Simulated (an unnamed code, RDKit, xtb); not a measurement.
**C6H6N2O: which of the isomers drawn lies lowest?**

Which of a sample of isomers of C6H6N2O is the most stable in the gas at 298.15 K, and what are its properties? The sample is small against all isomers, and the most stable one of this formula need not be in it.

The funnel: GFN2-xTB relaxations, single points with a density functional, relaxations at B3LYP-D3(BJ)/def2-SVP, harmonic vibrations (at GFN2-xTB), and a last energy at a higher level. All values are calculated.

### Step 1. Possible bonding patterns

Isomers were taken from a list of plausible structures; this is a sample, not all of them. That gives 4 candidates.

```csv
label,SMILES,spin
c374,C/C=C1/C=C(C=O)N=N1,singlet
c515,C=Cc1cc(C=O)n[nH]1,singlet
c578,C=Cc1cc(C=O)[nH]n1,singlet
c611,C/C=C1\C=C(C=O)N=N1,singlet
```

Candidates are built by distance geometry, with a force field where one applies, in up to four conformers (letters a to d).

### Step 2. Cheap relaxation of all starts

All 10 starts are relaxed the same way. One of them, c374a (taken from a list of tautomers, embedded by distance geometry and MMFF94), in full:

The input, start.xyz:

```xyz
15
c374a
C     -1.806997     1.087911    -1.921114
C     -1.378241     1.681534    -0.622800
C     -0.609422     1.048420     0.264244
C     -0.166187     1.594303     1.536899
C      0.506225     0.603807     2.052476
C      1.254876     0.656708     3.361965
N      0.605231    -0.502503     1.253684
N     -0.097527    -0.223005     0.219791
O      1.158896     1.632607     4.084550
H     -1.421907     0.076419    -2.047668
H     -2.908129     1.077183    -1.975362
H     -1.435256     1.697665    -2.773726
H     -1.735590     2.689475    -0.447332
H     -0.366068     2.576843     1.984163
H      1.789483    -0.279471     3.616852
```

The run is started by

```sh
$ xtb start.xyz --gfn 2 --opt
```

Standard output (excerpt; [...] marks lines left out):

```text
* xtb version 6.7.1
[...]
          :  # basis functions                  42          :
[...]
          :  # electrons                        46          :
[...]
          :  Hamiltonian                  GFN2-xTB          :
[...]
          :  net charge                          0          :
          :  unpaired electrons                  0          :
[...]
   *** convergence criteria satisfied after 12 iterations ***
[...]
   *** GEOMETRY OPTIMIZATION CONVERGED AFTER 10 ITERATIONS ***
[...]
   *** convergence criteria satisfied after 3 iterations ***
[...]
         ::                     SUMMARY                     ::
         :::::::::::::::::::::::::::::::::::::::::::::::::::::
         :: total energy             -25.714682015187 Eh    ::
         :: gradient norm              0.000378345938 Eh/a0 ::
         :: HOMO-LUMO gap              0.972282602400 eV    ::
         ::.................................................::
         :: SCC energy               -26.060940769402 Eh    ::
         :: -> isotropic ES            0.033298060104 Eh    ::
         :: -> anisotropic ES          0.001247735256 Eh    ::
         :: -> anisotropic XC          0.023543115093 Eh    ::
         :: -> dispersion             -0.010899464372 Eh    ::
         :: repulsion energy           0.346258754215 Eh    ::
         :: add. restraining           0.000000000000 Eh    ::
         :: total charge              -0.000000000000 e     ::
         :::::::::::::::::::::::::::::::::::::::::::::::::::::
[...]
        23        2.0000           -0.3797975             -10.3348 (HOMO)
        24                         -0.3440668              -9.3625 (LUMO)
[...]
     #   Z          covCN         q      C6AA      α(0)
     1   6          3.757    -0.118    22.803     6.808
     2   6          2.891     0.017    27.623     8.617
     3   6          3.095     0.064    26.457     8.430
     4   6          2.960    -0.030    28.755     8.796
     5   6          3.082     0.040    27.017     8.521
     6   6          2.760     0.205    23.636     7.961
     7   7          2.033    -0.125    24.407     7.328
     8   7          2.012    -0.136    24.672     7.367
     9   8          0.857    -0.332    20.363     6.050
    10   1          0.925     0.091     1.873     2.140
    11   1          0.924     0.085     1.925     2.170
    12   1          0.924     0.086     1.922     2.168
    13   1          0.925     0.065     2.140     2.288
    14   1          0.927     0.054     2.274     2.358
[...]
molecular dipole:
                 x           y           z       tot (Debye)
 q only:       -1.172       0.367      -1.891
   full:       -1.318       0.848      -1.771       6.010
molecular quadrupole (traceless):
[...]
          | TOTAL ENERGY              -25.714682015187 Eh   |
          | GRADIENT NORM               0.000378345938 Eh/α |
          | HOMO-LUMO GAP               0.972282602400 eV   |
           -------------------------------------------------
[...]
```

### Step 3. What the search left

10 of the 10 relaxations converged. 10 distinct structures remain:

```csv
label,start,SMILES after,spin,energy (kcal/mol)
c578a,drawn,C=Cc1cc(C=O)[nH]n1,singlet,0.0
c515a,drawn,C=Cc1cc(C=O)n[nH]1,singlet,0.3
c515b,drawn,C=Cc1cc(C=O)n[nH]1,singlet,0.4
c578c,drawn,C=Cc1cc(C=O)[nH]n1,singlet,1.7
c578b,drawn,C=Cc1cc(C=O)[nH]n1,singlet,2.0
c515c,drawn,C=Cc1cc(C=O)n[nH]1,singlet,2.8
c374a,drawn,C/C=C1/C=C(C=O)N=N1,singlet,24.5
c611a,drawn,C/C=C1\C=C(C=O)N=N1,singlet,25.1
c374b,drawn,C/C=C1/C=C(C=O)N=N1,singlet,27.6
c611b,drawn,C/C=C1\C=C(C=O)N=N1,singlet,28.4
```

### Step 4. Single points on the low minima

A choice of the minima (the low ones first, few conformers of a pattern, up to a cap) and the lowest that fell apart get a single point at r2SCAN-D4/def2-SVP on the tight-binding geometry, and one at HF/STO-3G for comparison. Some singlets are also tried as triplets at the same geometry (label ending in t). Within 40 kcal/mol but not screened, among others: c578b, c515c. The first, c578a:

The input, input.yaml:

```yaml
basis:
  gaussian: {orbitals: def2-SVP}
crystal:
  periodic: [false, false, false]
  atoms:
    - {symbol: C, position_ang: [-0.936285, 2.016334, 2.773194]}
    - {symbol: C, position_ang: [-0.890648, 1.835013, 1.459550]}
    - {symbol: C, position_ang: [-0.031673, 0.868366, 0.809988]}
    - {symbol: C, position_ang: [0.072464, 0.620971, -0.570988]}
    - {symbol: C, position_ang: [1.021034, -0.386712, -0.689365]}
    - {symbol: C, position_ang: [1.567638, -1.076742, -1.835521]}
    - {symbol: "N", position_ang: [1.412902, -0.670567, 0.582729]}
    - {symbol: N, position_ang: [0.800133, 0.063281, 1.479873]}
    - {symbol: O, position_ang: [2.403134, -1.947908, -1.774738]}
    - {symbol: H, position_ang: [-0.315090, 1.432248, 3.429534]}
    - {symbol: H, position_ang: [-1.587240, 2.745536, 3.223018]}
    - {symbol: H, position_ang: [-1.510268, 2.417468, 0.790407]}
    - {symbol: H, position_ang: [-0.463628, 1.105277, -1.361028]}
    - {symbol: H, position_ang: [1.151544, -0.735477, -2.801223]}
    - {symbol: H, position_ang: [2.097439, -1.363502, 0.848772]}
output: {orbitals: {seedname: orbitals}}
hamiltonian: {xc: r2scan, dispersion: d4}
scf: {lower_state_search: "off"}
```

The run is started by

```sh
$ dft run input.yaml --threads 2 --pin off --max-ram 5220MiB --events-out events.jsonl --progress --plain --runs-dir runs
```

Standard output (excerpt; [...] marks lines left out):

```text
Warning: RAYON_NUM_THREADS=2 ignored (pool sized by the plan → 2); use --threads N
Functional definition: r2SCAN
  name "r2SCAN"
[...]
1783 factors; their error is unknown
[...]
mean field -11330.61484325 eV, -416.3924153228 hartree, gradient 4.0e-6 eV, S^2 0.000000; 0 other end points of the search recorded, 0 dependent functions left out
reference -11330.61485355 eV, -416.3924157015 hartree; 32, 32 occupied and 124, 124 virtual orbitals, 1783 factors
Total energy: -11330.72021616 eV, -416.3962877058 hartree
Checks for a lower state left out: stability, starts, cluster_reference, orbital_swaps, neighbouring_geometries, increment
```

Wall time 4.5 s (2 threads of Arm Neoverse V1, shared host); peak memory 0.2 GiB.

Relative energies in kcal/mol, each column from its lowest structure that stays in one piece:

```csv
label,SMILES,spin,GFN2-xTB,HF/STO-3G,r2SCAN-D4/def2-SVP
c578a,C=Cc1cc(C=O)[nH]n1,singlet,0.0,1.4,0.0
c515b,C=Cc1cc(C=O)n[nH]1,singlet,0.4,0.2,0.7
c515a,C=Cc1cc(C=O)n[nH]1,singlet,0.3,0.0,1.1
c578c,C=Cc1cc(C=O)[nH]n1,singlet,1.7,2.4,2.6
c374a,C/C=C1/C=C(C=O)N=N1,singlet,24.5,13.4,27.0
c611a,C/C=C1\C=C(C=O)N=N1,singlet,25.1,13.8,27.7
c374b,C/C=C1/C=C(C=O)N=N1,singlet,27.6,15.7,29.7
c611b,C/C=C1\C=C(C=O)N=N1,singlet,28.4,16.1,30.5
c578at,C=Cc1cc(C=O)[nH]n1,triplet,–,–,72.4
c515bt,C=Cc1cc(C=O)n[nH]1,triplet,–,–,74.9
```

### Step 5. Relaxing the best candidates

3 candidates are relaxed at B3LYP-D3(BJ)/def2-SVP (chosen among the lowest in one piece, one conformer a pattern). The first, c578a:

input.yaml: that of step 4 with these lines changed.

```diff
@@ -1,3 +1 @@
-basis:
-  gaussian: {orbitals: def2-SVP}
 crystal:
@@ -11,4 +9,4 @@
     - {symbol: C, position_ang: [1.567638, -1.076742, -1.835521]}
-    - {symbol: "N", position_ang: [1.412902, -0.670567, 0.582729]}
-    - {symbol: N, position_ang: [0.800133, 0.063281, 1.479873]}
+    - {symbol: N, position_ang: [1.412902, -0.670567, 0.582729]}
+    - {symbol: "N", position_ang: [0.800133, 0.063281, 1.479873]}
     - {symbol: O, position_ang: [2.403134, -1.947908, -1.774738]}
@@ -20,4 +18,6 @@
     - {symbol: H, position_ang: [2.097439, -1.363502, 0.848772]}
-output: {orbitals: {seedname: orbitals}}
-hamiltonian: {xc: r2scan, dispersion: d4}
+basis:
+  gaussian: {orbitals: def2-SVP}
+hamiltonian: {xc: {name: B3LYP}, dispersion: d3bj}
 scf: {lower_state_search: "off"}
+relax: {f_tol: 0.006}
```

The run is started by

```sh
$ dft run input.yaml --threads 2 --pin off --max-ram 5220MiB --events-out events.jsonl --progress --plain --runs-dir runs
```

Standard output (excerpt; [...] marks lines left out):

```text
Warning: RAYON_NUM_THREADS=2 ignored (pool sized by the plan → 2); use --threads N
[...]
Functional definition: B3LYP
  name "B3LYP"
[...]
1801 factors; integrals over basis functions are off by at most 3.5e-4 eV
[...]
mean field -11336.94520190 eV, -416.6250517124 hartree, gradient 5.5e-6 eV, S^2 0.000000; 0 other end points of the search recorded, 0 dependent functions left out
[...]
reference -11336.94546417 eV, -416.6250613507 hartree; 32, 32 occupied and 124, 124 virtual orbitals, 1801 factors
relax step   1: F+E_penalty+E_count = -11337.60895902 eV  Δ(F+E_penalty+E_count) = +0.000e0 eV  max|allowed force component| = 9.630e-1 eV/Å  Δτ_max = 0.0000 Å  (18 SCF iters, accepted)
[...]
relax step   7: F+E_penalty+E_count = -11337.66561554 eV  Δ(F+E_penalty+E_count) = -9.275e-6 eV  max|allowed force component| = 8.182e-3 eV/Å  Δτ_max = 0.0031 Å  (14 SCF iters, accepted)
[...]
Atom 6 at     1.414105    -0.673951     0.562781 Å, force     0.000174    -0.000242    -0.001889 eV/Å
Atom 7 at     0.806722     0.056304     1.483312 Å, force    -0.000372     0.000279     0.000622 eV/Å
Atom 8 at     2.422155    -1.964315    -1.745163 Å, force     0.000211    -0.000287    -0.000129 eV/Å
Atom 9 at    -0.321959     1.443428     3.484474 Å, force     0.000310    -0.000025    -0.000115 eV/Å
Atom 10 at    -1.615006     2.776555     3.242941 Å, force    -0.000335    -0.000219    -0.000012 eV/Å
Atom 11 at    -1.524625     2.436479     0.817167 Å, force     0.000452     0.000046     0.000272 eV/Å
Atom 12 at    -0.478372     1.116966    -1.388343 Å, force    -0.000126     0.000019     0.000138 eV/Å
Atom 13 at     1.186015    -0.777564    -2.850458 Å, force    -0.000111     0.000148     0.000549 eV/Å
Atom 14 at     2.105389    -1.374665     0.812308 Å, force     0.000555    -0.000484     0.001101 eV/Å
Dipole moment:    -0.244195     0.244676    -0.116759 e Å
Checks for a lower state left out: stability, starts, cluster_reference, orbital_swaps, neighbouring_geometries, increment
```

It took 44 s on 2 threads of Arm Neoverse V1, shared host; peak memory 0.43 GiB.

Energy change by step (eV): 0.0000, -0.0504, -0.0552, -0.0539, -0.0565, -0.0566, -0.0567, -0.0567.

After the run. Bond lengths: C1–C2 1.339 Å, C2–C3 1.463 Å, C3–C4 1.418 Å, C4–C5 1.393 Å, C5–C6 1.460 Å, C5–N7 1.365 Å, C3–N8 1.348 Å, N7–N8 1.323 Å, C6–O9 1.214 Å, C1–H10 1.093 Å, C1–H11 1.092 Å, C2–H12 1.095 Å, C4–H13 1.088 Å, C6–H14 1.117 Å, N7–H15 1.015 Å. Some angles: C1–C2–C3 125.1°, C2–C3–C4 127.4°, C2–C3–N8 122.3°, C4–C3–N8 110.3°, C3–C4–C5 105.0°, C4–C5–C6 133.3°, C4–C5–N7 105.6°, C6–C5–N7 121.1°, C5–C6–O9 123.0°, C5–N7–N8 113.5°.

### Step 6. The relaxed candidates

```csv
label,spin,r2SCAN-D4/def2-SVP (kcal/mol),"B3LYP-D3(BJ)/def2-SVP, relaxed (kcal/mol)",time
c578a,singlet,0.0,0.0,44 s
c515b,singlet,0.7,0.4,38 s
c374a,singlet,27.0,25.8,38 s
```

c578a: Bond lengths: C1–C2 1.339 Å, C2–C3 1.463 Å, C3–C4 1.418 Å, C4–C5 1.393 Å, C5–C6 1.460 Å, C5–N7 1.365 Å, C3–N8 1.348 Å, N7–N8 1.323 Å, C6–O9 1.214 Å, C1–H10 1.093 Å, C1–H11 1.092 Å, C2–H12 1.095 Å, C4–H13 1.088 Å, C6–H14 1.117 Å, N7–H15 1.015 Å. Some angles: C1–C2–C3 125.1°, C2–C3–C4 127.4°, C2–C3–N8 122.3°, C4–C3–N8 110.3°, C3–C4–C5 105.0°, C4–C5–C6 133.3°, C4–C5–N7 105.6°, C6–C5–N7 121.1°, C5–C6–O9 123.0°, C5–N7–N8 113.5°.

c515b: Bond lengths: C1–C2 1.342 Å, C2–C3 1.454 Å, C3–C4 1.389 Å, C4–C5 1.419 Å, C5–C6 1.471 Å, C5–N7 1.340 Å, C3–N8 1.375 Å, N7–N8 1.328 Å, C6–O9 1.210 Å, C1–H10 1.092 Å, C1–H11 1.094 Å, C2–H12 1.094 Å, C4–H13 1.086 Å, C6–H14 1.119 Å, N8–H15 1.013 Å. Some angles: C1–C2–C3 126.7°, C2–C3–C4 130.3°, C2–C3–N8 124.6°, C4–C3–N8 105.0°, C3–C4–C5 105.0°, C4–C5–C6 128.3°, C4–C5–N7 111.3°, C6–C5–N7 120.4°, C5–C6–O9 123.9°, C5–N7–N8 104.8°.

c374a: Bond lengths: C1–C2 1.484 Å, C2–C3 1.358 Å, C3–C4 1.448 Å, C4–C5 1.365 Å, C5–C6 1.472 Å, C5–N7 1.421 Å, C3–N8 1.423 Å, N7–N8 1.270 Å, C6–O9 1.211 Å, C1–H10 1.097 Å, C1–H11 1.105 Å, C1–H12 1.105 Å, C2–H13 1.096 Å, C4–H14 1.087 Å, C6–H15 1.118 Å. Some angles: C1–C2–C3 124.8°, C2–C3–C4 130.1°, C2–C3–N8 122.0°, C4–C3–N8 107.9°, C3–C4–C5 103.6°, C4–C5–C6 129.6°, C4–C5–N7 109.9°, C6–C5–N7 120.6°, C5–C6–O9 123.9°, C5–N7–N8 110.0°.

(Continued in part 2 of 2.)
